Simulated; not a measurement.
# BAs: further runs on a relaxed guess, part 2 of 4

Aim: for this structure of BAs, see whether it has a gap, which orbitals make up the states near it and how charge is shared, tighten the relaxation, compute its phonons and see how the gap depends on the level of theory.

DFT PBE, scalar-relativistic, plane waves, PAW. Earlier steps stand in the parts before.

### 5 The same system, input altered

Contents of input.yaml:

```yaml
crystal:
  lattice:
    - [0.0, 2.4046893507, 2.4046893507]
    - [2.4046893507, 0.0, 2.4046893507]
    - [2.4046893507, 2.4046893507, 0.0]
  atoms:
    - { symbol: B, position: [0.25, 0.25, 0.25] }
    - { symbol: As, position: [0.5, 0.5, 0.5] }
basis:
  ecutwfc: "200 eV"
kpoints:
  mp_grid: { grid: [12, 12, 12] }
hamiltonian:
  xc: pbe
scf:
  occupations: { method: fixed }
  algorithm: direct_min
output:
  forces: true
  eigenvalues: true
  stress: true
relax:
  adjacent_minimum: "off"
  f_tol: 0.001
  max_steps: 60
  cell: { stress_tol: 0.01 }
```

On the command line:

```bash
$ dft run input.yaml --threads 1 --pin off --max-ram 2560MiB --backend cpu --events-out ev --progress --plain --runs-dir out
```

The log of the run:

```text
Warning: basis.ecutwfc = 200 eV is below the records' recommended 420 eV, and the density's cutoff is lower with it unless basis.ecutrho_ratio is high enough to keep the records' density cutoff: compare with a run at a higher cutoff
Warning: RAYON_NUM_THREADS=1 ignored (pool sized by the plan → 1); use --threads N
The last accepted step is kept in <dir> (removed where the run ends without a failure and the disk answers)
Engine: dft, x86_64-unknown-linux-gnu
Pseudopotentials: kind: paw
Pseudopotential: B, paw, valence charge 3, recommended cutoff 420 eV (normal), B.paw
Pseudopotential: As, paw, valence charge 15, recommended cutoff 420 eV (normal), As.paw
Functional definition: PBE
  parameter kappa = 0.804
  parameter beta = 0.06672455060314922
  exchange = pbe_x(kappa = kappa, mu = beta*pi^2/3)
  correlation = pbe_c(beta = beta)
davidson cushion auto → on  (no smearing: the cushion is to keep the highest requested band from converging to the state above it; pin scf.eigensolver.cushion to override)
Crystal: 2 atoms, lattice volume = 27.810 Å³
Basis set: ecut = 200 eV, 169 PW (Γ), exchange–correlation on 32×32×32 points (8 copies of the dense FFT grid, shifted against one another)
Bands: 13, of which v1, the nominal top of the filled ones, is band 9 counted from 1 (8 counted from 0)
Symmetry: 24 space group operations
Space group: F-43m (ITA 216), of the structure as read, at distance tolerance 3.0e-5 Å
k-points: 72 of 1728 (time reversal used)
Non-local potential: B, projectors of the file, l = 0: 2, l = 1: 2, l = 2: 1
Non-local potential: As, projectors of the file, l = 0: 2, l = 1: 2, l = 2: 3, l = 3: 1
PAW form: soft (Blöchl's): semilocal exchange-correlation on the pseudo side does not see the compensation charge
PAW one-centre angular grid: B, 110 points (default); XC on 64 Gauss nodes
PAW one-centre angular grid: As, 590 points (default); XC on 64 Gauss nodes
Initial density: superposition of atomic densities (neutral atoms: chi_scale 0, normalization atom), corrected by the library's trained network
Initial wavefunctions: pseudopotential atomic-orbital guess
Functional: x = pbe(κ = 0.804, μ = 0.2195149727645171), c = pbe(β = 0.06672455060314922)
SCF iter   1: F=—  HF=-5007.955837 eV  |F-HF|=—  |Δ(HF+E_count)|=         —  Δρ=1.86e-2  dr2=4.72e-2  ethr=1.77e-3  ⟨swp⟩=5.3  Hψ=3768  notcnv=0
preconditioner: auto → none  [insulator: Δε(μ)=1.150 eV  Ē_g=12.450 eV  n_scr=8 (ndim 8)  ℏωp=19.9 eV  f_vac=0.000  ε∞_Penn≈3.6]
SCF iter   2: F=—  HF=-5007.080759 eV  |F-HF|=—  |Δ(HF+E_count)|=   8.75e-1  Δρ=1.78e-2  dr2=6.85e-2  ethr=2.62e-4  ⟨swp⟩=3.2  Hψ=3111  notcnv=0
SCF iter   3: F=—  HF=-5006.948503 eV  |F-HF|=—  |Δ(HF+E_count)|=   1.32e-1  Δρ=6.27e-3  dr2=1.47e-2  ethr=2.62e-4  ⟨swp⟩=3.0  Hψ=2448  notcnv=0
iter 4 solved again at ethr=8.66e-8 eV; its pass at ethr=8.18e-5 eV (dr2=1.56e-5 eV) is discarded
SCF iter   4: F=—  HF=-5006.943411 eV  |F-HF|=—  |Δ(HF+E_count)|=   5.09e-3  Δρ=2.52e-4  dr2=1.73e-5  ethr=8.66e-8  ⟨swp⟩=3.5  Hψ=4968  notcnv=0
SCF iter   5: F=—  HF=-5006.943407 eV  |F-HF|=—  |Δ(HF+E_count)|=   4.46e-6  Δρ=2.04e-5  dr2=1.33e-7  ethr=8.66e-8  ⟨swp⟩=3.0  Hψ=2452  notcnv=0
SCF iter   6: F=-5006.943407 eV  HF=-5006.943407 eV  |F-HF|=1.81e-10  |Δ(HF+E_count)|=   2.98e-8  Δρ=1.05e-6  dr2=3.28e-10  ethr=7.39e-10  ⟨swp⟩=3.0  Hψ=2535  notcnv=0
SCF 1 converged in 6 iterations: F = -5006.943407 eV  dr2 = 3.28e-10
  Residual-converged pass: ⟨swp⟩=2.0  Hψ=1644  notcnv=0  max |occ|·‖R‖ = 6.4e-6 eV (tolerance 6.7e-6 eV)  dr2=3.28e-10  dr2_onsite=2.05e-11  max |Δocc| = 0.0e0
relax step   1: F+E_penalty+E_count = -5006.94340659 eV  Δ(F+E_penalty+E_count) = +0.000e0 eV  max|allowed force component| = 2.940e-16 eV/Å  Δτ_max = 0.0000 Å  P = +3.186 GPa  Ω = 27.810 Å³  (6 SCF iters, dr2 threshold 1.00e-7 eV, accepted)
Crystal: 2 atoms, lattice volume = 28.307 Å³
Initial density: handed on by an earlier stage of this run
Initial wavefunctions: those handed on with the density
iter 1 solved again at ethr=1.66e-5 eV; its pass at ethr=1.00e-1 eV (dr2=2.99e-3 eV) is discarded
SCF iter   1: F=—  HF=-5006.542363 eV  |F-HF|=—  |Δ(HF+E_count)|=         —  Δρ=2.98e-3  dr2=2.98e-3  ethr=1.66e-5  ⟨swp⟩=3.9  Hψ=4726  notcnv=0
preconditioner: auto → none  [insulator: Δε(μ)=1.250 eV  Ē_g=12.300 eV  n_scr=8 (ndim 8)  ℏωp=19.7 eV  f_vac=0.006  ε∞_Penn≈3.6]
SCF iter   2: F=—  HF=-5006.538841 eV  |F-HF|=—  |Δ(HF+E_count)|=   3.52e-3  Δρ=1.18e-3  dr2=3.86e-4  ethr=1.65e-5  ⟨swp⟩=3.0  Hψ=3096  notcnv=0
SCF iter   3: F=—  HF=-5006.538300 eV  |F-HF|=—  |Δ(HF+E_count)|=   5.41e-4  Δρ=3.82e-4  dr2=5.71e-5  ethr=2.15e-6  ⟨swp⟩=3.0  Hψ=2533  notcnv=0
iter 4 solved again at ethr=6.14e-11 eV; its pass at ethr=3.17e-7 eV (dr2=1.11e-8 eV) is discarded
SCF iter   4: F=-5006.538281 eV  HF=-5006.538281 eV  |F-HF|=6.13e-9  |Δ(HF+E_count)|=   1.92e-5  Δρ=9.03e-6  dr2=1.22e-8  ethr=6.14e-11  ⟨swp⟩=3.9  Hψ=5210  notcnv=0
SCF 2 converged in 4 iterations: F = -5006.538281 eV  dr2 = 1.22e-8
  Residual-converged pass: ⟨swp⟩=1.1  Hψ=1228  notcnv=0  max |occ|·‖R‖ = 9.2e-6 eV (tolerance 9.4e-6 eV)  dr2=1.22e-8  dr2_onsite=1.18e-9  max |Δocc| = 0.0e0
relax step   2: F+E_penalty+E_count = -5006.53828058 eV  Δ(F+E_penalty+E_count) = +4.051e-1 eV  max|allowed force component| = 7.286e-17 eV/Å  Δτ_max = 0.0000 Å  P = -6.321 GPa  Ω = 28.307 Å³  energy of the carried Pulay correction = -4.002e-1 eV  (4 SCF iters, dr2 threshold 2.00e-7 eV, rejected (line search))
Crystal: 2 atoms, lattice volume = 27.975 Å³
iter 1 solved again at ethr=7.51e-6 eV; its pass at ethr=1.00e-1 eV (dr2=1.35e-3 eV) is discarded
SCF iter   1: F=—  HF=-5006.813532 eV  |F-HF|=—  |Δ(HF+E_count)|=         —  Δρ=1.98e-3  dr2=1.28e-3  ethr=7.51e-6  ⟨swp⟩=3.9  Hψ=4715  notcnv=0
preconditioner: auto → none  [insulator: Δε(μ)=1.260 eV  Ē_g=12.386 eV  n_scr=8 (ndim 8)  ℏωp=19.9 eV  f_vac=0.003  ε∞_Penn≈3.6]
SCF iter   2: F=—  HF=-5006.811963 eV  |F-HF|=—  |Δ(HF+E_count)|=   1.57e-3  Δρ=7.91e-4  dr2=1.73e-4  ethr=7.13e-6  ⟨swp⟩=3.0  Hψ=3096  notcnv=0
SCF iter   3: F=—  HF=-5006.811716 eV  |F-HF|=—  |Δ(HF+E_count)|=   2.48e-4  Δρ=2.65e-4  dr2=2.70e-5  ethr=9.63e-7  ⟨swp⟩=3.0  Hψ=2537  notcnv=0
iter 4 solved again at ethr=2.42e-11 eV; its pass at ethr=1.50e-7 eV (dr2=4.36e-9 eV) is discarded
SCF iter   4: F=—  HF=-5006.811706 eV  |F-HF|=—  |Δ(HF+E_count)|=   9.17e-6  Δρ=5.83e-6  dr2=4.83e-9  ethr=2.42e-11  ⟨swp⟩=3.9  Hψ=5216  notcnv=0
SCF iter   5: F=—  HF=-5006.811706 eV  |F-HF|=—  |Δ(HF+E_count)|=   3.89e-9  Δρ=3.09e-7  dr2=3.67e-11  ethr=2.42e-11  ⟨swp⟩=3.0  Hψ=2594  notcnv=0
SCF iter   6: F=—  HF=-5006.811706 eV  |F-HF|=—  |Δ(HF+E_count)|=  1.18e-11  Δρ=3.90e-8  dr2=4.72e-13  ethr=1.00e-12  ⟨swp⟩=2.2  Hψ=2177  notcnv=0
SCF iter   7: F=-5006.811706 eV  HF=-5006.811706 eV  |F-HF|=9.09e-13  |Δ(HF+E_count)|=  9.09e-13  Δρ=5.74e-9  dr2=7.69e-15  ethr=1.00e-12  ⟨swp⟩=2.0  Hψ=2160  notcnv=0
SCF 3 converged in 7 iterations: F = -5006.811706 eV  dr2 = 7.69e-15
  Residual-converged pass: ⟨swp⟩=3.0  Hψ=2110  notcnv=0  max |occ|·‖R‖ = 9.9e-9 eV (tolerance 1.0e-8 eV)  dr2=7.44e-15  dr2_onsite=6.55e-15  max |Δocc| = 0.0e0
relax step   3: F+E_penalty+E_count = -5006.81170648 eV  Δ(F+E_penalty+E_count) = +1.317e-1 eV  max|allowed force component| = 7.517e-17 eV/Å  Δτ_max = 0.0000 Å  P = +0.000 GPa  Ω = 27.975 Å³  energy of the carried Pulay correction = -1.333e-1 eV  (7 SCF iters, accepted)
[... from here on, the SCF cycles and remarks between the steps are left out ...]
relax step   4: F+E_penalty+E_count = -5006.91859819 eV  Δ(F+E_penalty+E_count) = -1.069e-1 eV  max|allowed force component| = 1.119e-16 eV/Å  Δτ_max = 0.0000 Å  P = +2.622 GPa  Ω = 27.975 Å³  stress off target by 2.62e0 GPa  SCF on the basis re-selected at this cell (its energy is not comparable with the rows above)  (6 SCF iters)
relax step   5: F+E_penalty+E_count = -5006.80910453 eV  Δ(F+E_penalty+E_count) = +1.095e-1 eV  max|allowed force component| = 2.079e-16 eV/Å  Δτ_max = 0.0000 Å  P = +0.267 GPa  Ω = 28.111 Å³  energy of the carried Pulay correction = -1.107e-1 eV  (4 SCF iters, dr2 threshold 2.00e-7 eV, accepted)
relax step   6: F+E_penalty+E_count = -5006.79694632 eV  Δ(F+E_penalty+E_count) = +1.216e-2 eV  max|allowed force component| = 1.515e-16 eV/Å  Δτ_max = 0.0000 Å  P = +0.009 GPa  Ω = 28.126 Å³  energy of the carried Pulay correction = -1.229e-1 eV  (3 SCF iters, dr2 threshold 1.78e-7 eV, accepted)
relax step   7: F+E_penalty+E_count = -5006.94075007 eV  Δ(F+E_penalty+E_count) = -1.438e-1 eV  max|allowed force component| = 2.070e-16 eV/Å  Δτ_max = 0.0000 Å  P = +1.928 GPa  Ω = 28.126 Å³  stress off target by 1.93e0 GPa  SCF on the basis re-selected at this cell (its energy is not comparable with the rows above)  (6 SCF iters)
relax step   8: F+E_penalty+E_count = -5006.85081027 eV  Δ(F+E_penalty+E_count) = +8.994e-2 eV  max|allowed force component| = 9.541e-17 eV/Å  Δτ_max = 0.0000 Å  P = +0.009 GPa  Ω = 28.239 Å³  energy of the carried Pulay correction = -9.062e-2 eV  (4 SCF iters, dr2 threshold 2.00e-7 eV, accepted)
relax step   9: F+E_penalty+E_count = -5006.91582330 eV  Δ(F+E_penalty+E_count) = -6.501e-2 eV  max|allowed force component| = 6.708e-17 eV/Å  Δτ_max = 0.0000 Å  P = +1.747 GPa  Ω = 28.239 Å³  stress off target by 1.75e0 GPa  SCF on the basis re-selected at this cell (its energy is not comparable with the rows above)  (6 SCF iters)
relax step  10: F+E_penalty+E_count = -5006.83015090 eV  Δ(F+E_penalty+E_count) = +8.567e-2 eV  max|allowed force component| = 1.050e-16 eV/Å  Δτ_max = 0.0000 Å  P = -0.064 GPa  Ω = 28.346 Å³  energy of the carried Pulay correction = -8.623e-2 eV  (4 SCF iters, dr2 threshold 2.00e-7 eV, accepted)
relax step  11: F+E_penalty+E_count = -5006.83321412 eV  Δ(F+E_penalty+E_count) = -3.063e-3 eV  max|allowed force component| = 7.777e-17 eV/Å  Δτ_max = 0.0000 Å  P = +0.000 GPa  Ω = 28.342 Å³  energy of the carried Pulay correction = -8.317e-2 eV  (4 SCF iters, dr2 threshold 1.03e-8 eV, accepted)
relax step  12: F+E_penalty+E_count = -5006.93600984 eV  Δ(F+E_penalty+E_count) = -1.028e-1 eV  max|allowed force component| = 7.691e-17 eV/Å  Δτ_max = 0.0000 Å  P = +1.188 GPa  Ω = 28.342 Å³  stress off target by 1.19e0 GPa  SCF on the basis re-selected at this cell (its energy is not comparable with the rows above)  (6 SCF iters)
basis re-selected at this cell: Δ(F+E_penalty+E_count) = -1.028e-1 eV, ΔP = +1.188 GPa vs the last step (what re-selecting the basis moved, of the pressure what is left beyond the Pulay correction that the steps carried, after the strain that the cell walked since its last selection, with what the two solves' SCF thresholds leave and, on support functions, any second-order correction that the steps lacked; it is no measure of the basis error at this ecutwfc). This SCF's stress stands 1.19e0 GPa from its target on what of the cell is left free (relax.cell.stress_tol is 1.00e-2 GPa) and its largest allowed force component is 7.69e-17 eV/Å (relax.f_tol is 1.00e-3 eV/Å): not within both, so this SCF does not close the relaxation
Crystal: 2 atoms, lattice volume = 28.412 Å³
iter 1 solved again at ethr=6.26e-7 eV; its pass at ethr=1.00e-1 eV (dr2=1.13e-4 eV) is discarded
SCF iter   1: F=—  HF=-5006.880134 eV  |F-HF|=—  |Δ(HF+E_count)|=         —  Δρ=4.08e-4  dr2=5.59e-5  ethr=6.26e-7  ⟨swp⟩=4.2  Hψ=4561  notcnv=0
preconditioner: auto → none  [insulator: Δε(μ)=1.261 eV  Ē_g=12.263 eV  n_scr=8 (ndim 8)  ℏωp=19.7 eV  f_vac=0.003  ε∞_Penn≈3.6]
SCF iter   2: F=—  HF=-5006.880067 eV  |F-HF|=—  |Δ(HF+E_count)|=   6.72e-5  Δρ=1.62e-4  dr2=7.36e-6  ethr=3.11e-7  ⟨swp⟩=3.0  Hψ=3096  notcnv=0
SCF iter   3: F=—  HF=-5006.880056 eV  |F-HF|=—  |Δ(HF+E_count)|=   1.06e-5  Δρ=5.39e-5  dr2=1.15e-6  ethr=4.09e-8  ⟨swp⟩=3.0  Hψ=2541  notcnv=0
iter 4 solved again at ethr=1.17e-12 eV; its pass at ethr=6.36e-9 eV (dr2=2.10e-10 eV) is discarded
SCF iter   4: F=-5006.880056 eV  HF=-5006.880056 eV  |F-HF|=1.16e-10  |Δ(HF+E_count)|=   3.86e-7  Δρ=1.26e-6  dr2=2.33e-10  ethr=1.17e-12  ⟨swp⟩=3.9  Hψ=5211  notcnv=0
SCF 13 converged in 4 iterations: F = -5006.880056 eV  dr2 = 2.33e-10
relax step  13: F+E_penalty+E_count = -5006.88005560 eV  Δ(F+E_penalty+E_count) = +5.595e-2 eV  max|allowed force component| = 4.973e-17 eV/Å  Δτ_max = 0.0000 Å  P = +0.004 GPa  Ω = 28.412 Å³  energy of the carried Pulay correction = -5.621e-2 eV  (4 SCF iters, dr2 threshold 2.00e-7 eV, accepted)
iter 1 solved again at ethr=4.58e-8 eV; its pass at ethr=1.00e-1 eV (dr2=8.24e-6 eV) is discarded
SCF iter   1: F=—  HF=-5006.929044 eV  |F-HF|=—  |Δ(HF+E_count)|=         —  Δρ=1.80e-4  dr2=4.36e-6  ethr=4.58e-8  ⟨swp⟩=6.1  Hψ=7402  notcnv=0
preconditioner: auto → none  [insulator: Δε(μ)=1.263 eV  Ē_g=12.262 eV  n_scr=8 (ndim 8)  ℏωp=19.7 eV  f_vac=0.003  ε∞_Penn≈3.6]
SCF iter   2: F=—  HF=-5006.929007 eV  |F-HF|=—  |Δ(HF+E_count)|=   3.69e-5  Δρ=1.09e-4  dr2=2.93e-6  ethr=2.42e-8  ⟨swp⟩=3.0  Hψ=3096  notcnv=0
SCF iter   3: F=—  HF=-5006.929002 eV  |F-HF|=—  |Δ(HF+E_count)|=   5.24e-6  Δρ=5.12e-5  dr2=1.05e-6  ethr=1.63e-8  ⟨swp⟩=3.0  Hψ=2476  notcnv=0
```

Run time: 58 s. Hardware: 1 thread of Intel Xeon at 2.50GHz (Skylake/Cascade Lake), shared host.

### 6 What went wrong

The job was cancelled at its limit on wall time. What it printed up to there is unfinished.

The size of the job: 2 atoms, 13 bands, 13 geometry steps done, 67 SCF cycles over all loops.

What to do: set basis.ecutwfc to 420.

(Part 2 of 4 ends here.)
